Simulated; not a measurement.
# doublet AlCNClOF+ at 4 levels

We compute a comparison of 4 runs (UHF/STO-3G, UB3LYP/6-31G*, UBHLYP/cc-pVDZ) of doublet AlCNClOF+. 

The results are computed with an electronic-structure code.

140 further runs of the same task are left out: 2 that didn't finish, 138 set aside as unsound or not needed. Runs told in other sessions of the task aren't counted.

## Step 1: The structure to begin with

AlCNClOF+ has 6 atoms, charge +1, and is taken as a doublet. As SMILES of the parent species, `O=C=[N][Al]([F])[Cl]`. The shape is that of a PBE0-D4/def2-TZVP optimisation. This is one conformer, not always the lowest. That shape belongs to the parent species and isn't relaxed for this state.

Bond lengths: O1–C2 1.162 Å, C2–N3 1.197 Å, N3–Al4 1.741 Å, Al4–F5 1.632 Å, Al4–Cl6 2.064 Å. Angles: O1–C2–N3 179.5°, C2–N3–Al4 174.7°, N3–Al4–F5 119.2°, N3–Al4–Cl6 121.4°, F5–Al4–Cl6 119.4°.

## Step 2: A single-point energy at UHF/STO-3G (run 1)

run.yaml

```yaml
crystal:
  periodic: [false, false, false]
  atoms:
    - {symbol: O, position_ang: [-1.726000, -0.301300, 2.353900]}
    - {symbol: C, position_ang: [-1.034500, -0.244700, 1.421600]}
    - {symbol: N, position_ang: [-0.321400, -0.196300, 0.461800]}
    - {symbol: Al, position_ang: [0.694800, 0.033100, -0.933400]}
    - {symbol: F, position_ang: [1.379200, -1.268200, -1.642400]}
    - {symbol: Cl, position_ang: [1.050000, 1.913400, -1.707800]}
basis:
  gaussian:
    orbitals: STO-3G
total_charge: 1
magnetization:
  spin_polarized: true
  initial_magnetization: 1
hamiltonian:
  xc: hf
accuracy: high
output:
  orbitals: {seedname: orbitals}
```

The run is started by

```console
$ dft run run.yaml --threads 1 --pin off --max-ram 3480MiB --events-out events.jsonl --progress --plain --runs-dir runs
```

Log:

```text
Warning: RAYON_NUM_THREADS=1 ignored (pool sized by the plan → 1); use --threads N
Functional definition: HF
  name "HF"
  exchange = exact_x
  correlation = 0
731 factors; integrals over basis functions are off by at most 3.1e-8 eV
mean field evaluation 1: about -26022.0764 eV, gradient 2.8e1 eV
mean field evaluation 2: about -26022.1259 eV, gradient 2.8e1 eV
mean field evaluation 4: about -26028.3683 eV, gradient 4.6e0 eV
mean field evaluation 8: about -26028.7992 eV, gradient 2.6e-1 eV
mean field evaluation 16: about -26028.7941 eV, gradient 2.5e-8 eV
mean field evaluation 32: about -26028.6444 eV, gradient 2.6e0 eV
mean field evaluation 64: about -26026.6383 eV, gradient 1.8e1 eV
mean field evaluation 96: about -26028.7941 eV, gradient 5.8e-3 eV
mean field -26028.79408851 eV, -956.5405398024 hartree, gradient 3.7e-8 eV, S^2 0.946045; 2 other end points of the search recorded, 0 dependent functions left out
reference -26028.79408851 eV, -956.5405398024 hartree; 30, 29 occupied and 8, 9 virtual orbitals, 731 factors
Total energy: -26028.79408851 eV, -956.5405398024 hartree
```

Run time: 1.3 s. Hardware: 1 thread of Arm Neoverse V2, shared host; peak memory 0.12 GiB.

## Step 3: The energy at UB3LYP/6-31G(d) (spherical functions) (run 2)

in.yaml

```yaml
crystal:
  periodic: [false, false, false]
  atoms:
    - {symbol: O, position_ang: [-1.726000, -0.301300, 2.353900]}
    - {symbol: C, position_ang: [-1.034500, -0.244700, 1.421600]}
    - {symbol: "N", position_ang: [-0.321400, -0.196300, 0.461800]}
    - {symbol: Al, position_ang: [0.694800, 0.033100, -0.933400]}
    - {symbol: F, position_ang: [1.379200, -1.268200, -1.642400]}
    - {symbol: Cl, position_ang: [1.050000, 1.913400, -1.707800]}
basis:
  gaussian: {orbitals: 6-31G_st_-spherical.json}
total_charge: 1
magnetization: {spin_polarized: true, initial_magnetization: 1}
hamiltonian: {xc: {name: B3LYP}}
accuracy: high
output: {orbitals: {seedname: orbitals}}
```

The basis set 6-31G* is read from a file made from the Basis Set Exchange's data (not shown).

The run is started by

```console
$ dft run in.yaml --threads 1 --pin off --max-ram 3480MiB --events-out events.jsonl --progress --plain --runs-dir runs
```

Log:

```text
Warning: RAYON_NUM_THREADS=1 ignored (pool sized by the plan → 1); use --threads N
Functional definition: B3LYP
  name "B3LYP"
  parameter a0 = 0.2
  parameter ax = 0.72
  parameter ac = 0.81
  exchange = (1 - a0 - ax)*slater_x + ax*b88_x + a0*exact_x
  correlation = (1 - ac)*vwn_rpa_c + ac*lyp_c
1852 factors; integrals over basis functions are off by at most 3.6e-9 eV
mean field evaluation 1: about -26387.5861 eV, gradient 6.4e1 eV
mean field evaluation 2: about -26330.7146 eV, gradient 1.3e2 eV
mean field evaluation 4: about -26399.2373 eV, gradient 2.9e1 eV
mean field evaluation 8: about -26403.9392 eV, gradient 2.4e0 eV
mean field evaluation 16: about -26404.1498 eV, gradient 5.0e-3 eV
mean field evaluation 32: about -26404.1498 eV, gradient 1.2e-4 eV
mean field evaluation 64: about -26404.0050 eV, gradient 2.5e0 eV
mean field -26404.14981359 eV, -970.3346082737 hartree, gradient 7.1e-8 eV, S^2 0.761316; 5 other end points of the search recorded, 0 dependent functions left out
reference -26404.14985216 eV, -970.3346096912 hartree; 30, 29 occupied and 62, 63 virtual orbitals, 1852 factors
Total energy: -26404.14985216 eV, -970.3346096912 hartree
```

Run time: 36 s. Hardware: 1 thread of Arm Neoverse V2, shared host; peak memory 0.47 GiB.

## Step 4: A single-point energy at UBHLYP/cc-pVDZ (run 3)

in.yaml

```yaml
crystal:
  periodic: [false, false, false]
  atoms:
    - symbol: O
      position_ang: [-1.726000, -0.301300, 2.353900]
    - symbol: C
      position_ang: [-1.034500, -0.244700, 1.421600]
    - symbol: N
      position_ang: [-0.321400, -0.196300, 0.461800]
    - symbol: Al
      position_ang: [0.694800, 0.033100, -0.933400]
    - symbol: F
      position_ang: [1.379200, -1.268200, -1.642400]
    - symbol: Cl
      position_ang: [1.050000, 1.913400, -1.707800]
basis:
  gaussian:
    orbitals: cc-pVDZ
total_charge: 1
magnetization:
  spin_polarized: true
  initial_magnetization: 1
hamiltonian:
  xc: {name: BHLYP}
accuracy: high
output: {orbitals: {seedname: orbitals}}
```

The run is started by

```console
$ dft run in.yaml --threads 1 --pin off --max-ram 3480MiB --events-out events.jsonl --progress --plain --runs-dir runs
```

Log:

```text
Warning: RAYON_NUM_THREADS=1 ignored (pool sized by the plan → 1); use --threads N
Functional definition: BHLYP
  name "BHLYP"
  parameter a = 0.5
  exchange = (1 - a)*b88_x + a*exact_x
  correlation = lyp_c
1929 factors; integrals over basis functions are off by at most 3.1e-9 eV
mean field evaluation 1: about -26388.9750 eV, gradient 5.5e1 eV
mean field evaluation 2: about -26375.4436 eV, gradient 8.0e1 eV
mean field evaluation 4: about -26399.9296 eV, gradient 1.2e1 eV
mean field evaluation 8: about -26400.8054 eV, gradient 1.7e0 eV
mean field evaluation 16: about -26401.2809 eV, gradient 3.8e-2 eV
mean field evaluation 32: about -26401.2810 eV, gradient 8.9e-4 eV
mean field evaluation 64: about -26401.2100 eV, gradient 2.7e-1 eV
mean field -26401.28099979 eV, -970.2291813111 hartree, gradient 8.7e-8 eV, S^2 0.795522; 6 other end points of the search recorded, 0 dependent functions left out
reference -26401.28102630 eV, -970.2291822855 hartree; 30, 29 occupied and 62, 63 virtual orbitals, 1929 factors
Total energy: -26401.28102630 eV, -970.2291822855 hartree
```

It took 44 s on 1 thread of Arm Neoverse V2, shared host; peak memory 0.52 GiB.

## Step 5: A single-point energy at UB3LYP/6-31G(d) (Cartesian functions) (run 4)

input.yaml

```yaml
crystal:
  periodic: [false, false, false]
  atoms:
    - {symbol: O, position_ang: [-1.726000, -0.301300, 2.353900]}
    - {symbol: C, position_ang: [-1.034500, -0.244700, 1.421600]}
    - {symbol: "N", position_ang: [-0.321400, -0.196300, 0.461800]}
    - {symbol: Al, position_ang: [0.694800, 0.033100, -0.933400]}
    - {symbol: F, position_ang: [1.379200, -1.268200, -1.642400]}
    - {symbol: Cl, position_ang: [1.050000, 1.913400, -1.707800]}
basis:
  gaussian: {orbitals: "6-31G*"}
total_charge: 1
magnetization: {spin_polarized: true, initial_magnetization: 1}
hamiltonian: {xc: {name: B3LYP}}
accuracy: high
output: {orbitals: {seedname: orbitals}}
```

The run is started by

```console
$ dft run input.yaml --threads 1 --pin off --max-ram 3480MiB --events-out events.jsonl --progress --plain --runs-dir runs
```

Log:

```text
Warning: RAYON_NUM_THREADS=1 ignored (pool sized by the plan → 1); use --threads N
[... 7 set-up lines as earlier in the session ...]
1885 factors; integrals over basis functions are off by at most 3.7e-9 eV
mean field evaluation 1: about -26387.9012 eV, gradient 6.5e1 eV
mean field evaluation 2: about -26330.6566 eV, gradient 1.3e2 eV
mean field evaluation 4: about -26399.4786 eV, gradient 2.9e1 eV
mean field evaluation 8: about -26404.2913 eV, gradient 2.6e0 eV
mean field evaluation 16: about -26404.4094 eV, gradient 6.5e-3 eV
mean field evaluation 32: about -26404.4094 eV, gradient 1.0e-4 eV
mean field evaluation 64: about -26404.2657 eV, gradient 2.6e0 eV
mean field -26404.40937559 eV, -970.3441470015 hartree, gradient 9.4e-8 eV, S^2 0.761298; 5 other end points of the search recorded, 0 dependent functions left out
reference -26404.40941413 eV, -970.3441484177 hartree; 30, 29 occupied and 68, 69 virtual orbitals, 1885 factors
Total energy: -26404.40941413 eV, -970.3441484177 hartree
```

It took 39 s on 1 thread of Arm Neoverse V2, shared host; peak memory 0.5 GiB.

## Step 6: All runs side by side

```tsv
run	level	Cartesian functions	energy (Eh)	HOMO energy (eV)	LUMO energy (eV)	⟨S²⟩	wall time
1	UHF/STO-3G	no	-956.540540	-15.13	-4.99	0.946	1.3 s
2	UB3LYP/6-31G* (spherical functions)	no	-970.334610	-14.85	-13.50	0.761	36 s
3	UBHLYP/cc-pVDZ	no	-970.229182	-15.60	-12.53	0.796	44 s
4	UB3LYP/6-31G* (Cartesian functions)	yes	-970.344148	-14.85	-13.51	0.761	39 s
```

## Step 7: Results

| quantity | value |
| --- | --- |
| run 4: total energy | -970.34415 Eh |
| run 4: HOMO energy (highest over α and β) | -14.85 eV |
| run 4: LUMO energy (lowest over α and β) | -13.51 eV |
| run 4: ⟨S²⟩ | 0.761 |

Totals of different functionals can't be ranked against each other. In run 1 the basis is minimal, so the values are rough. Spin contamination of the reference: run 1 ⟨S²⟩ = 0.95. All runs together took 2 min, the longest 44 s.
